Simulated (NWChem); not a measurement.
# the pair CH2BrF···C2H6, step by step

Wanted: a single-point energy (singlet C3H8BrF, BLYP-D3(BJ)/def2-SVP), then the energy (singlet CH2BrF, BLYP-D3(BJ)/def2-SVP), then a single-point energy (singlet C2H6, BLYP-D3(BJ)/def2-SVP), then a single-point energy (singlet CH2BrF, BLYP-D3(BJ)/def2-SVP), then the energy (singlet C2H6, BLYP-D3(BJ)/def2-SVP) of C3H8BrF and its partners. 

The calculation is run with NWChem 7.3.0.

### 1 The structure to begin with

C3H8BrF has 13 atoms, charge 0, and is taken as a singlet. The two molecules were placed rigidly side by side, at 0.9 times their contact distance; the pair isn't optimised.

Bond lengths: F1–C2 1.352 Å, C2–Br3 1.935 Å, C6–C7 1.519 Å, C2–H4 1.088 Å, C2–H5 1.088 Å, C6–H8 1.093 Å, C6–H9 1.093 Å, C6–H10 1.093 Å, C7–H11 1.093 Å, C7–H12 1.093 Å, C7–H13 1.093 Å. Some angles: F1–C2–Br3 110.7°, F1–C2–H4 109.8°, F1–C2–H5 109.8°, Br3–C2–H4 106.9°, Br3–C2–H5 106.9°, C6–C7–H11 111.4°, C6–C7–H12 111.4°, C6–C7–H13 111.4°, C7–C6–H8 111.4°, C7–C6–H9 111.4°.

### 2 The energy at BLYP-D3(BJ)/def2-SVP (run 1)

c3h8brf.nw

```
start c3h8brf
memory total 2200 mb
charge 0

geometry units bohr noautosym nocenter noautoz
  F   1.27915561  2.24011914  0.32367229
  C   0.26456166 -0.09822796  0.16039995
  Br -2.93833515  0.00419519 -1.60044685
  H   1.50743453 -1.32069179 -0.92997202
  H  -0.11281665 -0.82539458  2.04634663
  C   0.58861189  7.14571588  6.51687172
  C   2.58888700  5.19674684  5.85673369
  H   0.96143596  8.95225626  5.58888391
  H  -1.29145773  6.52454401  5.93130228
  H   0.52010932  7.49616559  8.55059497
  H   2.21625190  3.39026315  6.78475929
  H   4.46891883  5.81812659  6.44215195
  H   2.65725729  4.84603257  3.82316161
end

basis spherical bse
  F library def2-SVP
  C library def2-SVP
  Br library def2-SVP
  H library def2-SVP
end

dft
  xc becke88 lyp
  disp vdw 4
  grid fine
  convergence energy 1e-08
  maxiter 100
  mulliken
  print low
end

task dft energy
```

Run with:

```console
$ nwchem c3h8brf.nw > c3h8brf.out
```

Log:

```text
[...]
 d= 0,ls=0.0,diis     1  -2792.4714103384 -3.10D+03  1.23D-02  1.03D+00     3.6
[...]
 d= 0,ls=0.0,diis    11  -2792.5836071952 -4.97D-10  8.25D-08  1.43D-10    31.2
         Total DFT energy =    -2792.583607195158
      One electron energy =    -4485.058126369351
           Coulomb energy =     1509.220092352069
    Exchange-Corr. energy =     -120.946771820523
 Nuclear repulsion energy =      304.215138624847
    Dispersion correction =       -0.013939982199
[...]
      Total Density - Mulliken Population Analysis
     ---------------------------------------------
    Atom       Charge   Shell Charges
 -----------   ------   -------------------------------------------------------
    1 F    9     9.17   1.99  1.14  0.78  3.35  1.91  0.01
    2 C    6     5.76   1.98  0.96  0.12  2.00  0.62  0.07
    3 Br  35    35.13   2.00  2.00  1.99  1.48  0.50  6.00  5.97  2.38  2.76  8.18  1.76  0.11
    4 H    1     0.96   0.75  0.18  0.02
    5 H    1     0.95   0.75  0.18  0.02
    6 C    6     5.98   1.98  0.92  0.08  2.15  0.83  0.03
    7 C    6     5.99   1.98  0.92  0.07  2.15  0.84  0.03
    8 H    1     1.01   0.75  0.23  0.02
    9 H    1     1.01   0.75  0.23  0.02
   10 H    1     1.01   0.75  0.24  0.02
[...]
```

Wall time 32 s (1 thread of Intel Xeon Platinum 8488C (Sapphire Rapids), shared host); peak memory 0.13 GiB.

### 3 CH2BrF: a single-point energy at BLYP-D3(BJ)/def2-SVP (run 2)

mymol.nw

```
start mymol
title "CH2BrF BLYP"
memory 2200 mb
charge 0
geometry units angstroms noautosym nocenter noautoz
  F      0.676900     1.185420     0.171280
  C      0.140000    -0.051980     0.084880
  Br    -1.554900     0.002220    -0.846920
  H      0.797700    -0.698880    -0.492120
  H     -0.059700    -0.436780     1.082880
end
basis spherical bse
  F library def2-SVP
  C library def2-SVP
  Br library def2-SVP
  H library def2-SVP
end
dft
  xc becke88 lyp
  disp vdw 4
  grid fine
  convergence energy 1e-08
  iterations 100
  mulliken
  print low
end
task dft
```

Run with:

```console
$ nwchem mymol.nw > mymol.out
```

Log:

```text
[...]
 d= 0,ls=0.0,diis     1  -2712.7790056981 -2.88D+03  2.09D-02  8.72D-01     1.2
[...]
 d= 0,ls=0.0,diis     8  -2712.8719064761  2.25D-09  6.39D-06  5.12D-07     6.6
         Total DFT energy =    -2712.871906476075
      One electron energy =    -4103.219116186088
           Coulomb energy =     1332.693024834186
    Exchange-Corr. energy =     -107.940101494919
 Nuclear repulsion energy =      165.599962110767
    Dispersion correction =       -0.005675740021
[...]
      Total Density - Mulliken Population Analysis
     ---------------------------------------------
    Atom       Charge   Shell Charges
 -----------   ------   -------------------------------------------------------
    1 F    9     9.19   1.99  1.14  0.78  3.35  1.92  0.01
    2 C    6     5.76   1.98  0.96  0.12  2.00  0.62  0.07
    3 Br  35    35.13   2.00  2.00  1.99  1.48  0.50  6.00  5.97  2.38  2.77  8.18  1.76  0.11
    4 H    1     0.96   0.76  0.18  0.02
    5 H    1     0.96   0.76  0.18  0.02
[...]
```

It took 7.8 s on 1 thread of Intel Xeon Platinum 8488C (Sapphire Rapids), shared host; peak memory 0.12 GiB.

### 4 C2H6: a single-point energy at BLYP-D3(BJ)/def2-SVP (run 3)

mymol.nw

```
start mymol
title "C2H6 energy"
memory 2200 mb
geometry units angstroms noautosym nocenter noautoz
   C      0.311480     3.781350     3.448580
   C      1.369980     2.750000     3.099250
   H      0.508770     4.737330     2.957510
   H     -0.683410     3.452640     3.138710
   H      0.275230     3.966800     4.524780
   H      1.172790     1.794050     3.590340
   H      2.364850     3.078820     3.409040
   H      1.406160     2.564410     2.023130
end
basis spherical bse
   * library def2-SVP
end
dft
   xc becke88 lyp
   disp vdw 4
   grid fine
   convergence energy 1e-08
   iterations 100
   mulliken
   print low
end
task dft
```

Run with:

```console
$ nwchem mymol.nw > mymol.out
```

Log:

```text
[...]
 d= 0,ls=0.0,diis     1    -79.6893894430 -1.22D+02  9.31D-03  1.63D-01     0.8
[...]
 d= 0,ls=0.0,diis     7    -79.7084943390 -5.24D-10  6.98D-08  9.64D-12     4.3
         Total DFT energy =      -79.708494339015
      One electron energy =     -189.333177689704
           Coulomb energy =       80.312657029756
    Exchange-Corr. energy =      -13.009729722816
 Nuclear repulsion energy =       42.328492848816
    Dispersion correction =       -0.006736805067
[...]
      Total Density - Mulliken Population Analysis
     ---------------------------------------------
    Atom       Charge   Shell Charges
 -----------   ------   -------------------------------------------------------
    1 C    6     5.98   1.98  0.92  0.08  2.15  0.83  0.03
    2 C    6     5.98   1.98  0.92  0.08  2.15  0.83  0.03
    3 H    1     1.01   0.75  0.23  0.02
    4 H    1     1.01   0.75  0.23  0.02
    5 H    1     1.01   0.75  0.23  0.02
    6 H    1     1.01   0.75  0.23  0.02
    7 H    1     1.01   0.75  0.23  0.02
    8 H    1     1.01   0.75  0.23  0.02
[...]
```

Wall time 5.4 s (1 thread of Intel Xeon Platinum 8488C (Sapphire Rapids), shared host); peak memory 0.12 GiB.

### 5 CH2BrF among ghost functions: a single-point energy at BLYP-D3(BJ)/def2-SVP (with ghost functions) (run 4)

ch2brf.nw

```
start ch2brf
title "CH2BrF"
memory 2200 mb
charge 0

geometry units au noautosym nocenter noautoz
   F    1.27915561   2.24011914   0.32367229
   C    0.26456166  -0.09822796   0.16039995
   Br  -2.93833515   0.00419519  -1.60044685
   H    1.50743453  -1.32069179  -0.92997202
   H   -0.11281665  -0.82539458   2.04634663
   bqC      0.588612     7.145716     6.516872
   bqC      2.588887     5.196747     5.856734
   bqH      0.961436     8.952256     5.588884
   bqH     -1.291458     6.524544     5.931302
   bqH      0.520109     7.496166     8.550595
   bqH      2.216252     3.390263     6.784759
   bqH      4.468919     5.818127     6.442152
   bqH      2.657257     4.846033     3.823162
end

basis spherical bse
   F library def2-SVP
   C library def2-SVP
   Br library def2-SVP
   H library def2-SVP
   bqC library C def2-SVP
   bqH library H def2-SVP
end

dft
   xc becke88 lyp
   mult 1
   disp vdw 4
   grid fine
   convergence energy 1e-08
   iterations 100
   mulliken
   print low
end

task dft energy
```

Run with:

```console
$ nwchem ch2brf.nw > ch2brf.out
```

Log:

```text
[...]
 d= 0,ls=0.0,diis     1  -2712.7809736197 -2.88D+03  1.16D-02  8.74D-01     3.3
[...]
 d= 0,ls=0.0,diis     8  -2712.8745395320  1.19D-09  3.45D-06  5.09D-07    21.6
         Total DFT energy =    -2712.874539532004
      One electron energy =    -4103.123552245914
           Coulomb energy =     1332.588752011444
    Exchange-Corr. energy =     -107.934013866010
 Nuclear repulsion energy =      165.599950308363
    Dispersion correction =       -0.005675739887
[...]
      Total Density - Mulliken Population Analysis
     ---------------------------------------------
    Atom       Charge   Shell Charges
 -----------   ------   -------------------------------------------------------
    1 F    9     9.17   1.99  1.14  0.78  3.35  1.90  0.01
    2 C    6     5.76   1.98  0.96  0.12  2.00  0.62  0.07
    3 Br  35    35.13   2.00  2.00  1.99  1.48  0.50  6.00  5.97  2.38  2.76  8.18  1.76  0.11
    4 H    1     0.96   0.75  0.18  0.02
    5 H    1     0.96   0.75  0.18  0.02
    6 X    0    -0.00  -0.00  0.00 -0.00  0.00 -0.00 -0.00
    7 X    0    -0.01  -0.00  0.00 -0.01 -0.00 -0.00 -0.00
    8 X    0    -0.00  -0.00 -0.00 -0.00
    9 X    0     0.00   0.00  0.00 -0.00
   10 X    0    -0.00  -0.00 -0.00 -0.00
[...]
```

Wall time 23 s (1 thread of Intel Xeon Platinum 8488C (Sapphire Rapids), shared host); peak memory 0.12 GiB.

### 6 C2H6 among ghost functions: a single-point energy at BLYP-D3(BJ)/def2-SVP (with ghost functions) (run 5)

run.nw

```
start run
title "C2H6"
memory 2200 mb

geometry units angstroms noautosym nocenter noautoz
  C      0.311480     3.781350     3.448580
  C      1.369980     2.750000     3.099250
  H      0.508770     4.737330     2.957510
  H     -0.683410     3.452640     3.138710
  H      0.275230     3.966800     4.524780
  H      1.172790     1.794050     3.590340
  H      2.364850     3.078820     3.409040
  H      1.406160     2.564410     2.023130
  bqF      0.676900     1.185420     0.171280
  bqC      0.140000    -0.051980     0.084880
  bqBr    -1.554900     0.002220    -0.846920
  bqH      0.797700    -0.698880    -0.492120
  bqH     -0.059700    -0.436780     1.082880
end

basis "ao basis" spherical bse
  C library def2-SVP
  H library def2-SVP
  bqF library F def2-SVP
  bqC library C def2-SVP
  bqBr library Br def2-SVP
  bqH library H def2-SVP
end

dft
  xc becke88 lyp
  disp vdw 4
  grid fine
  convergence energy 1e-08
  iterations 100
  mulliken
  noprint "final vectors analysis"
end

task dft
```

Run with:

```console
$ nwchem run.nw > run.out
```

Log:

```text
[...]
          Wavefunction type:  closed shell.
          No. of atoms     :    13
          No. of electrons :    18
[...]
          Charge           :     0
          Spin multiplicity:     1
[...]
          AO basis - number of functions:   128
[...]
              XC Information
              --------------
                    Becke 1988 Exchange Functional  1.000
              Lee-Yang-Parr Correlation Functional  1.000
[...]
 d= 0,ls=0.0,diis     1    -79.6894891381 -1.22D+02  4.21D-03  1.63D-01     2.6
[...]
 d= 0,ls=0.0,diis     7    -79.7085967897 -5.02D-10  1.36D-07  6.00D-10    17.0
         Total DFT energy =      -79.708596789695
      One electron energy =     -189.331241577925
           Coulomb energy =       80.310301508298
    Exchange-Corr. energy =      -13.009412763817
 Nuclear repulsion energy =       42.328492848816
    Dispersion correction =       -0.006736805067
[...]
      Total Density - Mulliken Population Analysis
     ---------------------------------------------
    Atom       Charge   Shell Charges
 -----------   ------   -------------------------------------------------------
    1 C    6     5.98   1.98  0.92  0.08  2.15  0.83  0.03
    2 C    6     5.98   1.98  0.92  0.07  2.15  0.83  0.03
    3 H    1     1.01   0.75  0.23  0.02
    4 H    1     1.01   0.75  0.23  0.02
    5 H    1     1.01   0.75  0.23  0.02
    6 H    1     1.01   0.75  0.23  0.02
    7 H    1     1.01   0.75  0.23  0.02
    8 H    1     1.00   0.75  0.23  0.02
    9 X    0     0.00   0.00 -0.00 -0.00 -0.00  0.00  0.00
   10 X    0     0.00  -0.00 -0.00  0.00 -0.00  0.00  0.00
[...]
```

It took 18 s on 1 thread of Intel Xeon Platinum 8488C (Sapphire Rapids), shared host; peak memory 0.13 GiB.

### 7 Results

| quantity | value |
| --- | --- |
| run 1, BLYP-D3(BJ)/def2-SVP: total energy | -2792.58361 Eh |
| run 1, BLYP-D3(BJ)/def2-SVP: dispersion energy | -36.60 kJ/mol |
| CH2BrF: total energy | -2712.87191 Eh |
| CH2BrF: dispersion energy | -14.90 kJ/mol |
| C2H6: total energy | -79.70849 Eh |
| C2H6: dispersion energy | -17.69 kJ/mol |
| CH2BrF among ghost functions: total energy | -2712.87454 Eh |
| CH2BrF among ghost functions: dispersion energy | -14.90 kJ/mol |
| C2H6 among ghost functions: total energy | -79.70860 Eh |
| C2H6 among ghost functions: dipole moment | 0.01 D |
| C2H6 among ghost functions: dispersion energy | -17.69 kJ/mol |
| interaction energy of the rigid parts CH2BrF and C2H6 (parts in their own basis; closest atoms 2.42 Å apart) | -0.087 eV |
| interaction energy of the rigid parts CH2BrF and C2H6 (parts in the whole basis, counterpoise; closest atoms 2.42 Å apart) | -0.013 eV |

The interaction energy of the rigid parts CH2BrF and C2H6 (parts in their own basis; closest atoms 2.42 Å apart) is −0.09 eV (−2.0 kcal/mol): the parts attract. Without counterpoise this holds the superposition error of the basis. The interaction energy of the rigid parts CH2BrF and C2H6 (parts in the whole basis, counterpoise; closest atoms 2.42 Å apart) is −0.01 eV (−0.3 kcal/mol). The basis-set superposition error is 7.2 kJ/mol. Mulliken charges (run 1, BLYP-D3(BJ)/def2-SVP) run from -0.17 on F1 to +0.24 on C2. Mulliken charges (CH2BrF) run from -0.19 on F1 to +0.24 on C2; they depend strongly on the basis.
